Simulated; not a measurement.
# Ti3W2C5: from a guess to a relaxed structure, part 4 of 4

The task: take a trial cell of Ti3W2C5 to zero force and stress.

DFT PBE, scalar-relativistic, plane waves, PAW. Earlier steps stand in the parts before.

## Step 5: Final relaxation

The end of the coarse run is made exact in the group found at a tolerance of 0.06 Å and reduced to its primitive cell.

Input file input.yaml:

```yaml
crystal:
  lattice:
    - [-1.5386892376, 1.5386892376, 10.8037642125]
    - [1.5386892376, -1.5386892376, 10.8037642125]
    - [1.5386892376, 1.5386892376, -10.8037642125]
  atoms:
    - { symbol: Ti, position: [0.79881817, 0.79881817, 0.0] }
    - { symbol: Ti, position: [0.0, 0.0, 0.0] }
    - { symbol: Ti, position: [0.20118183, 0.20118183, 0.0] }
    - { symbol: W, position: [0.4001574554, 0.4001574554, 0.0] }
    - { symbol: W, position: [0.5998425446, 0.5998425446, 0.0] }
    - { symbol: C, position: [0.8997012496, 0.8997012496, 0.0] }
    - { symbol: C, position: [0.5, 0.5, 0.0] }
    - { symbol: C, position: [0.1002987504, 0.1002987504, 0.0] }
    - { symbol: C, position: [0.6996247842, 0.6996247842, 0.0] }
    - { symbol: C, position: [0.3003752158, 0.3003752158, 0.0] }
basis:
  ecutwfc: 420
kpoints:
  mp_grid: { grid: [18, 18, 18] }
hamiltonian:
  xc: pbe
scf:
  occupations: { method: gaussian, width: 0.1 }
output:
  forces: true
  stress: true
  eigenvalues: true
  write_density: true
  write_potential: true
  elf: true
  volumetric_format: npy
relax:
  adjacent_minimum: "off"
  f_tol: 0.01
  max_steps: 80
  cell: { stress_tol: 0.05 }
```

Command:

```
$ dft run input.yaml --threads 4 --pin off --max-ram 8192MiB --backend cpu --events-out ev --progress --plain --runs-dir out
```

The program printed:

```text
Warning: RAYON_NUM_THREADS=4 ignored (pool sized by the plan → 4); use --threads N
basis.fft_grid_basis auto: the FFT boxes are laid along the combinations [[1, -1, 0], [0, 1, 0], [1, 0, 1]] of the cell's own vectors, 4.352, 11.021 and 3.077 Å long. The dense box has 30×75×24 points. Along the cell's own vectors, as sized, it would have 75×75×75, 7.81 times as many. Of the 16 symmetry operations that the crystal satisfies within crystal.symmetry.tolerance (time reversal apart; of a slab, those that keep its plane) the dense box along the cell's own vectors carries 16, and the one as laid loses 14 of those. basis.fft_grid_basis: typed keeps the cell's own vectors: state it where this run's energies or levels are differenced outside the engine with another run's, or held beside a run that keeps those vectors. Those combinations have planes normal to reciprocal vector 3, as the cell's own vectors have. Each planar average written beside output.write_density, output.write_potential has a row for each plane of the box: 24. The volumetric files lie along those combinations, not along the cell's own vectors: a cube or XSF file states them, and fields.json those of NumPy files.
Engine: dft, aarch64-unknown-linux-gnu
Pseudopotentials: kind: paw
Pseudopotential: Ti, paw, valence charge 12, recommended cutoff 420 eV (normal), Ti.paw
Pseudopotential: W, paw, valence charge 14, recommended cutoff 420 eV (normal), W.paw
Pseudopotential: C, paw, valence charge 4, recommended cutoff 420 eV (normal), C.paw
Functional definition: PBE
  parameter kappa = 0.804
  parameter beta = 0.06672455060314922
  exchange = pbe_x(kappa = kappa, mu = beta*pi^2/3)
  correlation = pbe_c(beta = beta)
Crystal: 10 atoms, lattice volume = 102.314 Å³
Basis set: ecut = 420 eV, 2017 PW (Γ), FFT grids on a1−a2, a2, a1+a3, exchange–correlation on 60×150×48 points (8 copies of the dense FFT grid, shifted against one another)
Bands: 52, of which v1, the nominal top of the filled ones, is band 42 counted from 1 (41 counted from 0)
Symmetry: 16 space group operations
Space group: I4/mmm (ITA 139), of the structure as read, at distance tolerance 4.7e-5 Å
k-points: 480 of 5832
Non-local potential: Ti, projectors of the file, l = 0: 3, l = 1: 2, l = 2: 3, l = 3: 1
Non-local potential: W, projectors of the file, l = 0: 3, l = 1: 2, l = 2: 2, l = 3: 1
Non-local potential: C, projectors of the file, l = 0: 2, l = 1: 2, l = 2: 1
PAW form: soft (Blöchl's): semilocal exchange-correlation on the pseudo side does not see the compensation charge
PAW one-centre angular grid: Ti, 590 points (default); XC on 64 Gauss nodes
PAW one-centre angular grid: W, 590 points (default); XC on 64 Gauss nodes
PAW one-centre angular grid: C, 110 points (default); XC on 64 Gauss nodes
Initial density: superposition of atomic densities (neutral atoms: chi_scale 0, normalization atom), corrected by the library's trained network
Initial wavefunctions: pseudopotential atomic-orbital guess
Functional: x = pbe(κ = 0.804, μ = 0.2195149727645171), c = pbe(β = 0.06672455060314922)
SCF iter   1: F=—  HF=-29528.431483 eV  |F-HF|=—  |Δ(HF+E_count)|=         —  Δρ=6.08e-3  dr2=1.22e-1  ethr=1.77e-3  ⟨swp⟩=4.0  Hψ=92846  notcnv=0
preconditioner: auto → Kerker (q_TF=auto, 2.640 Å⁻¹)  [metal: Δε(μ)=0.000 eV  Ē_g=7.388 eV  σ=0.100 eV  W_gap=0.00  n_scr=32 (ndim 8)  ℏωp=24.4 eV  f_vac=0.000  D(μ)=3.37/eV (n_scr^D=24)]
SCF iter   2: F=—  HF=-29528.423810 eV  |F-HF|=—  |Δ(HF+E_count)|=   7.67e-3  Δρ=3.12e-3  dr2=4.20e-2  ethr=1.45e-4  ⟨swp⟩=1.0  Hψ=28800  notcnv=0  defer=2
SCF iter   3: F=—  HF=-29528.420843 eV  |F-HF|=—  |Δ(HF+E_count)|=   2.97e-3  Δρ=4.68e-4  dr2=1.73e-3  ethr=5.00e-5  ⟨swp⟩=1.8  Hψ=25171  notcnv=0  defer=3
SCF iter   4: F=—  HF=-29528.420737 eV  |F-HF|=—  |Δ(HF+E_count)|=   1.06e-4  Δρ=1.97e-4  dr2=1.20e-4  ethr=2.06e-6  ⟨swp⟩=1.7  Hψ=25460  notcnv=0  defer=3
SCF iter   5: F=—  HF=-29528.420724 eV  |F-HF|=—  |Δ(HF+E_count)|=   1.35e-5  Δρ=7.83e-5  dr2=1.69e-5  ethr=1.43e-7  ⟨swp⟩=2.0  Hψ=31002  notcnv=0  defer=3
SCF iter   6: F=—  HF=-29528.420664 eV  |F-HF|=—  |Δ(HF+E_count)|=   5.94e-5  Δρ=2.13e-5  dr2=1.27e-6  ethr=2.01e-8  ⟨swp⟩=2.0  Hψ=31540  notcnv=0  defer=11
SCF iter   7: F=-29528.420664 eV  HF=-29528.420664 eV  |F-HF|=3.99e-8  |Δ(HF+E_count)|=   3.73e-8  Δρ=4.65e-6  dr2=5.55e-8  ethr=1.19e-10  ⟨swp⟩=13.0  Hψ=169340  notcnv=0
SCF 1 converged in 7 iterations: F = -29528.420664 eV  dr2 = 5.55e-8
relax step   1: F+E_penalty+E_count = -29528.42066429 eV  Δ(F+E_penalty+E_count) = +0.000e0 eV  max|allowed force component| = 4.538e-2 eV/Å  Δτ_max = 0.0000 Å  P = -0.198 GPa  Ω = 102.314 Å³  (7 SCF iters, dr2 threshold 1.00e-7 eV, accepted)
Crystal: 10 atoms, lattice volume = 102.238 Å³
Initial density: handed on by an earlier stage of this run
Initial wavefunctions: those handed on with the density
iter 1 solved again at ethr=1.71e-6 eV; its pass at ethr=3.10e-3 eV (dr2=1.43e-3 eV) is discarded
SCF iter   1: F=—  HF=-29528.421426 eV  |F-HF|=—  |Δ(HF+E_count)|=         —  Δρ=4.76e-4  dr2=1.37e-3  ethr=1.71e-6  ⟨swp⟩=1.0  Hψ=90178  notcnv=0
preconditioner: auto → Kerker (q_TF=auto, 2.640 Å⁻¹)  [metal: Δε(μ)=0.001 eV  Ē_g=7.390 eV  σ=0.100 eV  W_gap=0.01  n_scr=32 (ndim 8)  ℏωp=24.4 eV  f_vac=0.000  D(μ)=3.63/eV (n_scr^D=32)]
SCF iter   2: F=—  HF=-29528.421362 eV  |F-HF|=—  |Δ(HF+E_count)|=   6.43e-5  Δρ=2.72e-4  dr2=5.85e-4  ethr=1.63e-6  ⟨swp⟩=1.0  Hψ=24960  notcnv=0
SCF iter   3: F=—  HF=-29528.421307 eV  |F-HF|=—  |Δ(HF+E_count)|=   5.54e-5  Δρ=5.27e-5  dr2=1.36e-5  ethr=6.96e-7  ⟨swp⟩=1.4  Hψ=25859  notcnv=0
SCF iter   4: F=—  HF=-29528.421237 eV  |F-HF|=—  |Δ(HF+E_count)|=   6.95e-5  Δρ=1.73e-5  dr2=1.79e-6  ethr=1.61e-8  ⟨swp⟩=2.0  Hψ=31925  notcnv=0
iter 5 did not close the SCF: its close was put off for the readings that it lacked (scf_convergence_deferred on its scf_iter line)
SCF iter   5: F=-29528.421237 eV  HF=-29528.421237 eV  |F-HF|=3.63e-8  |Δ(HF+E_count)|=   1.53e-7  Δρ=5.40e-6  dr2=4.86e-8  ethr=2.13e-9  ⟨swp⟩=1.8  Hψ=27152  notcnv=0
SCF iter   6: F=-29528.421237 eV  HF=-29528.421237 eV  |F-HF|=4.23e-9  |Δ(HF+E_count)|=   6.72e-9  Δρ=1.92e-6  dr2=5.77e-9  ethr=5.79e-11  ⟨swp⟩=7.3  Hψ=150303  notcnv=0
SCF 2 converged in 6 iterations: F = -29528.421237 eV  dr2 = 5.77e-9
relax step   2: F+E_penalty+E_count = -29528.42123696 eV  Δ(F+E_penalty+E_count) = -5.727e-4 eV  max|allowed force component| = 1.843e-2 eV/Å  Δτ_max = 0.0013 Å  P = +0.018 GPa  Ω = 102.238 Å³  energy of the carried Pulay correction = +1.438e-4 eV  (6 SCF iters, dr2 threshold 5.26e-7 eV, accepted)
Crystal: 10 atoms, lattice volume = 102.255 Å³
iter 1 solved again at ethr=2.77e-7 eV; its pass at ethr=3.10e-3 eV (dr2=2.33e-4 eV) is discarded
SCF iter   1: F=—  HF=-29528.421354 eV  |F-HF|=—  |Δ(HF+E_count)|=         —  Δρ=2.41e-4  dr2=2.25e-4  ethr=2.77e-7  ⟨swp⟩=1.2  Hψ=91416  notcnv=0
preconditioner: auto → Kerker (q_TF=auto, 2.640 Å⁻¹)  [metal: Δε(μ)=0.001 eV  Ē_g=7.388 eV  σ=0.100 eV  W_gap=0.01  n_scr=32 (ndim 8)  ℏωp=24.4 eV  f_vac=0.000  D(μ)=3.63/eV (n_scr^D=32)]
SCF iter   2: F=—  HF=-29528.421344 eV  |F-HF|=—  |Δ(HF+E_count)|=   9.20e-6  Δρ=1.38e-4  dr2=9.51e-5  ethr=2.68e-7  ⟨swp⟩=1.0  Hψ=24960  notcnv=0
SCF iter   3: F=—  HF=-29528.421275 eV  |F-HF|=—  |Δ(HF+E_count)|=   6.93e-5  Δρ=2.55e-5  dr2=2.45e-6  ethr=1.13e-7  ⟨swp⟩=2.0  Hψ=29876  notcnv=0
SCF iter   4: F=—  HF=-29528.421267 eV  |F-HF|=—  |Δ(HF+E_count)|=   7.72e-6  Δρ=9.50e-6  dr2=2.69e-7  ethr=2.92e-9  ⟨swp⟩=2.0  Hψ=30564  notcnv=0
iter 5 did not close the SCF: its close was put off for the readings that it lacked (scf_convergence_deferred on its scf_iter line)
SCF iter   5: F=-29528.421267 eV  HF=-29528.421267 eV  |F-HF|=1.43e-8  |Δ(HF+E_count)|=   3.81e-8  Δρ=3.03e-6  dr2=1.90e-8  ethr=3.21e-10  ⟨swp⟩=2.0  Hψ=32941  notcnv=0
SCF iter   6: F=-29528.421267 eV  HF=-29528.421267 eV  |F-HF|=5.82e-10  |Δ(HF+E_count)|=   1.11e-9  Δρ=7.39e-7  dr2=9.84e-10  ethr=2.26e-11  ⟨swp⟩=6.5  Hψ=138860  notcnv=0
SCF 3 converged in 6 iterations: F = -29528.421267 eV  dr2 = 9.84e-10
relax step   3: F+E_penalty+E_count = -29528.42126730 eV  Δ(F+E_penalty+E_count) = -3.034e-5 eV  max|allowed force component| = 2.885e-3 eV/Å  Δτ_max = 0.0008 Å  P = -0.040 GPa  Ω = 102.255 Å³  energy of the carried Pulay correction = +1.116e-4 eV  (6 SCF iters, dr2 threshold 6.99e-8 eV, accepted)
[... 11 lines left out ...]
relax step   4: F+E_penalty+E_count = -29528.42129801 eV  Δ(F+E_penalty+E_count) = -3.071e-5 eV  max|allowed force component| = 3.668e-3 eV/Å  Δτ_max = 0.0004 Å  P = +0.009 GPa  Ω = 102.240 Å³  energy of the carried Pulay correction = +1.412e-4 eV  (6 SCF iters, dr2 threshold 1.54e-8 eV, accepted)
Initial wavefunctions: pseudopotential atomic-orbital guess (no wavefunctions were taken with the density)
iter 1 solved again at ethr=2.62e-8 eV; its pass at ethr=3.10e-3 eV (dr2=2.20e-5 eV) is discarded
SCF iter   1: F=—  HF=-29528.421210 eV  |F-HF|=—  |Δ(HF+E_count)|=         —  Δρ=6.68e-6  dr2=8.18e-9  ethr=2.62e-8  ⟨swp⟩=3.9  Hψ=167999  notcnv=0
preconditioner: auto → Kerker (q_TF=auto, 2.640 Å⁻¹)  [metal: Δε(μ)=0.000 eV  Ē_g=7.389 eV  σ=0.100 eV  W_gap=0.00  n_scr=32 (ndim 8)  ℏωp=24.4 eV  f_vac=0.000  D(μ)=3.64/eV (n_scr^D=32)]
SCF iter   2: F=—  HF=-29528.421156 eV  |F-HF|=—  |Δ(HF+E_count)|=   5.42e-5  Δρ=3.32e-6  dr2=3.03e-9  ethr=9.74e-12  ⟨swp⟩=3.1  Hψ=56159  notcnv=0
SCF iter   3: F=—  HF=-29528.421156 eV  |F-HF|=—  |Δ(HF+E_count)|=   2.00e-9  Δρ=1.85e-6  dr2=7.01e-10  ethr=3.60e-12  ⟨swp⟩=2.1  Hψ=29257  notcnv=0
iter 4 did not close the SCF: its close was put off for the readings that it lacked (scf_convergence_deferred on its scf_iter line)
SCF iter   4: F=-29528.421156 eV  HF=-29528.421156 eV  |F-HF|=0.00e0  |Δ(HF+E_count)|=   1.08e-9  Δρ=2.39e-7  dr2=2.90e-11  ethr=1.00e-12  ⟨swp⟩=2.0  Hψ=34942  notcnv=0
iter 5 did not close the SCF: its close was put off for the readings that it lacked (scf_convergence_deferred on its scf_iter line)
SCF iter   5: F=-29528.421156 eV  HF=-29528.421156 eV  |F-HF|=7.28e-12  |Δ(HF+E_count)|=  2.91e-11  Δρ=4.02e-8  dr2=3.52e-12  ethr=1.00e-12  ⟨swp⟩=1.0  Hψ=24960  notcnv=0
iter 6 did not close the SCF: its close was put off for the readings that it lacked (scf_convergence_deferred on its scf_iter line)
SCF iter   6: F=-29528.421156 eV  HF=-29528.421156 eV  |F-HF|=7.28e-12  |Δ(HF+E_count)|=  7.28e-12  Δρ=1.67e-8  dr2=6.75e-13  ethr=1.00e-12  ⟨swp⟩=1.0  Hψ=24960  notcnv=0
iter 7 did not close the SCF: its close was put off for the readings that it lacked (scf_convergence_deferred on its scf_iter line)
SCF iter   7: F=-29528.421156 eV  HF=-29528.421156 eV  |F-HF|=7.28e-12  |Δ(HF+E_count)|=  7.28e-12  Δρ=6.84e-9  dr2=6.60e-14  ethr=1.00e-12  ⟨swp⟩=1.0  Hψ=24960  notcnv=0
SCF iter   8: F=-29528.421156 eV  HF=-29528.421156 eV  |F-HF|=0.00e0  |Δ(HF+E_count)|=  7.28e-12  Δρ=1.62e-9  dr2=3.88e-15  ethr=1.00e-12  ⟨swp⟩=3.2  Hψ=75458  notcnv=0
SCF 5 converged in 8 iterations: F = -29528.421156 eV  dr2 = 3.88e-15
relax step   5: F+E_penalty+E_count = -29528.42115582 eV  Δ(F+E_penalty+E_count) = +1.422e-4 eV  max|allowed force component| = 3.669e-3 eV/Å  Δτ_max = 0.0000 Å  P = +0.008 GPa  Ω = 102.240 Å³  stress off target by 2.27e-2 GPa  SCF on the basis re-selected at this cell (its energy is not comparable with the rows above)  (8 SCF iters)
basis re-selected at this cell: Δ(F+E_penalty+E_count) = +1.422e-4 eV, ΔP = -0.001 GPa vs the last step (what re-selecting the basis moved, of the pressure what is left beyond the Pulay correction that the steps carried, after the strain that the cell walked since its last selection, with what the two solves' SCF thresholds leave and, on support functions, any second-order correction that the steps lacked; it is no measure of the basis error at this ecutwfc). This SCF's stress stands 2.27e-2 GPa from its target on what of the cell is left free (relax.cell.stress_tol is 5.00e-2 GPa) and its largest allowed force component is 3.67e-3 eV/Å (relax.f_tol is 1.00e-2 eV/Å): within both
SCF converged after 8 iterations
Free energy (F): -29528.421156 eV
Harris-Foulkes:  -29528.421156 eV  (|F-HF|=0.00e0)
Internal energy: -29528.402976 eV  (E = F + TS)
E sigma→0 (E₀):  -29528.412066 eV
Entropy (-TS):   -0.018180 eV (-1.818 meV/atom)
Fermi energy:    18.024385 eV
--- Per-component energies (eV) ---
  E_band       = -454.677889
  E_kinetic    = 2171.019141
  E_local      = -3642.477285  (includes V_loc(G=0)·N_el)
  E_nonlocal   = 148.156756
  E_hartree    = 1405.021512
  E_xc         = -1074.858613
  E_vxc        = -1152.558778  (∫ρ·V_xc dr)
  E_paw        = -20758.686455  (= ΣΔE_a)
  E_vpaw       = -788.861073  (= ΣTr[D̂ρ^β])
  E_aug_tail   = 0.000325  (compensation charges beyond the density's cutoff)
  E_ewald      = -7776.578358
  E_smearing   = -0.018180  (= −TS)
  E_closure    = -0.000000  (closes the sum)
  Σ components = -29528.421156   (vs F -29528.421156, Δ=0.00e0)
--- Forces (eV/Å), atoms counted from 1 ---
  atom   1  Ti    -0.00000000    -0.00000000     0.00366862
  atom   2  Ti    -0.00000000    -0.00000000     0.00000000
  atom   3  Ti     0.00000000     0.00000000    -0.00366862
  atom   4  W     -0.00000000    -0.00000000    -0.00348976
  atom   5  W      0.00000000    -0.00000000     0.00348976
  atom   6  C      0.00000000    -0.00000000     0.00262810
  atom   7  C      0.00000000     0.00000000     0.00000000
  atom   8  C      0.00000000    -0.00000000    -0.00262810
  atom   9  C     -0.00000000     0.00000000     0.00268575
  atom  10  C      0.00000000    -0.00000000    -0.00268575
  max |Σ_I F_I| component: 2.06e-18 eV/Å
--- Stress (GPa, compression-positive) ---
        0.000073       0.000000      -0.000000
        0.000000       0.000073       0.000000
        0.000000      -0.000000       0.022657
  P = ⅓ Tr σ = 0.0076 GPa (0.076 kbar)
--- Band table (eV; the first three rows and the last of 480) ---
  k-point 0: bands = ["-57.1121", "-57.1121", "-39.2214", "-39.0637", "-39.0081", "-21.3309", "-21.3293", "-21.2793", "-21.2793", "-21.2785", "-21.2785", "-15.5826", "-15.4999", "-15.3990", "-15.3990", "-15.2702", "-15.2494", "-15.2494", "-15.1521", "-15.1521", "3.5958", "4.2421", "5.8143", "5.9530", "6.7142", "12.5526", "13.0168", "13.3740", "13.5222", "13.7059", "14.0123", "15.7280", "15.7280", "16.0857", "16.0857", "16.2680", "16.2680", "16.3563", "16.3563", "16.4207", "16.8086", "17.5373", "17.5373", "17.7282", "18.0281", "18.2010", "18.3558", "18.3633", "18.3633", "18.6319", "19.3610", "19.6662"]
  k-point 1: bands = ["-57.1112", "-57.1112", "-39.2200", "-39.0615", "-39.0075", "-21.3287", "-21.3276", "-21.2887", "-21.2882", "-21.2880", "-21.2872", "-15.5808", "-15.4973", "-15.4063", "-15.4055", "-15.2928", "-15.2567", "-15.2319", "-15.1608", "-15.1577", "3.7069", "4.3538", "5.8990", "6.0270", "6.7811", "12.5294", "12.9704", "13.3186", "13.4263", "13.5902", "13.8894", "15.3036", "15.3899", "15.4715", "15.6250", "15.7698", "16.1759", "16.3754", "16.4854", "16.7425", "17.0770", "17.1047", "17.1604", "17.5194", "17.7248", "18.5110", "18.6299", "18.7339", "18.7761", "19.2217", "19.6925", "20.1071"]
  k-point 2: bands = ["-57.1088", "-57.1088", "-39.2158", "-39.0550", "-39.0059", "-21.3227", "-21.3227", "-21.3155", "-21.3153", "-21.3131", "-21.3122", "-15.5758", "-15.4901", "-15.4270", "-15.4243", "-15.3245", "-15.2776", "-15.2149", "-15.1852", "-15.1737", "4.0253", "4.6743", "6.1415", "6.2309", "6.9647", "12.4512", "12.8112", "13.1721", "13.2307", "13.3638", "13.5888", "13.9947", "14.1631", "14.8390", "15.2098", "15.2548", "15.7052", "16.0385", "16.6177", "16.6399", "16.7022", "16.9914", "17.2781", "17.8881", "18.2832", "18.6496", "19.1879", "19.3262", "19.3894", "19.4256", "20.2384", "20.5099"]
  k-point 479: bands = ["-57.1121", "-57.1121", "-39.2214", "-39.0637", "-39.0081", "-21.3308", "-21.3294", "-21.2793", "-21.2793", "-21.2785", "-21.2785", "-15.5833", "-15.4988", "-15.3990", "-15.3990", "-15.2704", "-15.2494", "-15.2494", "-15.1521", "-15.1521", "3.7057", "4.0636", "5.9050", "5.9351", "6.7548", "12.1000", "12.8340", "13.4960", "13.5021", "13.7330", "15.6483", "15.7790", "15.7790", "15.9638", "16.0387", "16.0387", "16.2668", "16.2668", "16.2880", "16.3592", "16.3592", "17.0237", "17.3301", "17.3301", "17.6365", "18.0434", "18.1789", "19.1642", "19.1642", "19.3285", "19.3285", "19.4496"]
--- Relaxed structure (4 steps of the walk, 4 accepted, 1 SCFs on fresh bases) ---
  F+E_penalty+E_count = -29528.42115582 eV   max|allowed force component| = 3.669e-3 eV/Å   (the final SCF, on the basis selected at the relaxed cell)
  cell:  # Å, volume = 102.2397 Å³
    - [-1.5376074740280758, 1.5376074740280758, 10.811064912949988]
    - [1.5376074740280758, -1.5376074740280758, 10.811064912949988]
    - [1.5376074740280758, 1.5376074740280758, -10.811064912949988]
  atoms:
    - { symbol: Ti, position: [0.7987090238563963, 0.7987090238563963, -1.0811455261961002e-35] }
    - { symbol: Ti, position: [3.010623384110169e-21, 3.0106233841099742e-21, -2.1318713587333165e-34] }
    - { symbol: Ti, position: [0.20129097614360356, 0.20129097614360356, 6.737150948929258e-35] }
    - { symbol: W, position: [0.4002329567143909, 0.4002329567143909, -1.852040307431374e-34] }
    - { symbol: W, position: [0.599767043285609, 0.599767043285609, -2.0316520496641957e-34] }
    - { symbol: C, position: [0.899756489803842, 0.899756489803842, -2.3715983770996735e-34] }
    - { symbol: C, position: [0.5, 0.5, 1.2634161973027945e-35] }
    - { symbol: C, position: [0.10024351019615804, 0.10024351019615804, -1.2761836696722157e-34] }
    - { symbol: C, position: [0.6996886862953671, 0.6996886862953671, 1.4720095290729111e-34] }
    - { symbol: C, position: [0.3003113137046329, 0.3003113137046329, 1.904957405658766e-34] }
```

Run time: 4.9 min. Hardware: 4 threads of Arm Neoverse V1, shared host; peak memory 1.9 GiB.

Step by step:

| step | energy from step 1 (eV/cell) | largest force component (eV/Å) | pressure (GPa) | volume (Å³) |
| --- | --- | --- | --- | --- |
| 1 | 0.0000 | 0.0454 | -0.20 | 102.31 |
| 2 | -0.0006 | 0.0184 | 0.02 | 102.24 |
| 3 | -0.0006 | 0.0029 | -0.04 | 102.26 |
| 4 | -0.0006 | 0.0037 | 0.01 | 102.24 |
| 5 | -0.0005 | 0.0037 | 0.01 | 102.24 |

Step 1 is the start. Step 5 repeats the geometry before it on a plane-wave basis chosen anew for that cell, so its energy need not be comparable with the rows above.

Lengths and angles in the start's conventional setting:

|  | before | after | change |
| --- | --- | --- | --- |
| a (Å) | 3.077 | 3.075 | -0.1 % |
| b (Å) | 3.077 | 3.075 | -0.1 % |
| c (Å) | 21.608 | 21.622 | +0.1 % |
| volume (Å³/atom) | 10.23 | 10.22 | -0.1 % |
| shortest distance (Å) | 2.143 | 2.141 | -0.1 % |
| space group (0.01 Å) | I4/mmm | I4/mmm | same |

The run keeps the 16 symmetry operations of the start, so it could not have lowered the symmetry.

Axes a, b and c in the maps are those of this run's conventional cell (a, b, c = 3.075, 3.075, 21.622 Å).

Density in a lattice plane of the grid's cell (edges 3.08 and 21.62 Å, at 0.000 of the third edge), which holds Ti and W and C.

Ten even steps from '0' (0.13 e/Å³) to '9' (10.15 e/Å³):
```
000000
110001
000000
940004
000000
110001
000000
340004
000000
110001
000000
340004
000000
110001
000000
940004
000000
110001
000000
940004
```
Columns run along the first of these edges and rows up along the second, over one cell in 6 and 20 even steps from the bottom left corner. Atoms in the plane (fractional): Ti at (0.00, 0.80), Ti at (0.00, 0.00), Ti at (0.00, 0.20), W at (0.00, 0.40), W at (0.00, 0.60), C at (0.00, 0.90), C at (0.00, 0.50), C at (0.00, 0.10), C at (0.00, 0.70), C at (0.00, 0.30).

ELF in the same plane.

Ten even steps from ' ' (0.00) to '@' (0.67):
```
==--::::::--
  @@@@==@@@@
====::::::==
  %%..--..%%
====--::--==
  @@@@--@@@@
++==--::--==
  @@--==--@@
====--::--==
  @@@@--@@@@
====--::--==
  @@--==--@@
++==--::--==
  @@@@--@@@@
====--::--==
  %%..--..%%
====::::::==
  @@@@==@@@@
==--::::::--
  %%..--..%%
```
Columns run along the first of these edges and rows up along the second, over one cell in 6 and 20 even steps from the bottom left corner. Atoms in the plane (fractional): Ti at (0.00, 0.80), Ti at (0.00, 0.00), Ti at (0.00, 0.20), W at (0.00, 0.40), W at (0.00, 0.60), C at (0.00, 0.90), C at (0.00, 0.50), C at (0.00, 0.10), C at (0.00, 0.70), C at (0.00, 0.30).

Both are smooth fields of the valence electrons: close to the nuclei they are not physical.

Outside the cores ELF peaks at 0.81 in the shell around C, 0.7 Å from C.

## Step 6: Outcome

What follows sums up all 4 parts. Changes of volume or cell count from the first structure of part 1.

```
                              quantity                                                                       value
symmetry at the end (tolerance 0.05 Å)                                                space group I4/mmm (No. 139)
                     conventional cell  a = 3.075 Å, b = 3.075 Å, c = 21.622 Å, α = 90.00°, β = 90.00°, γ = 90.00°
                                volume                                                               10.22 Å³/atom
              energy over the elements                                                               -0.50 eV/atom
                       gap on the mesh                                                                none (metal)
```

**Reading.** The space group I4/mmm (No. 139) is kept, and the volume per atom shrinks by 27.8 % from the first guess. A negative formation energy is needed for stability but isn't enough; other structures and compounds were not set against it here. No finished test with a distortion of lower symmetry is shown, so the end may be a saddle point. The runs treat W without spin-orbit coupling. Other magnetic orders were not searched.
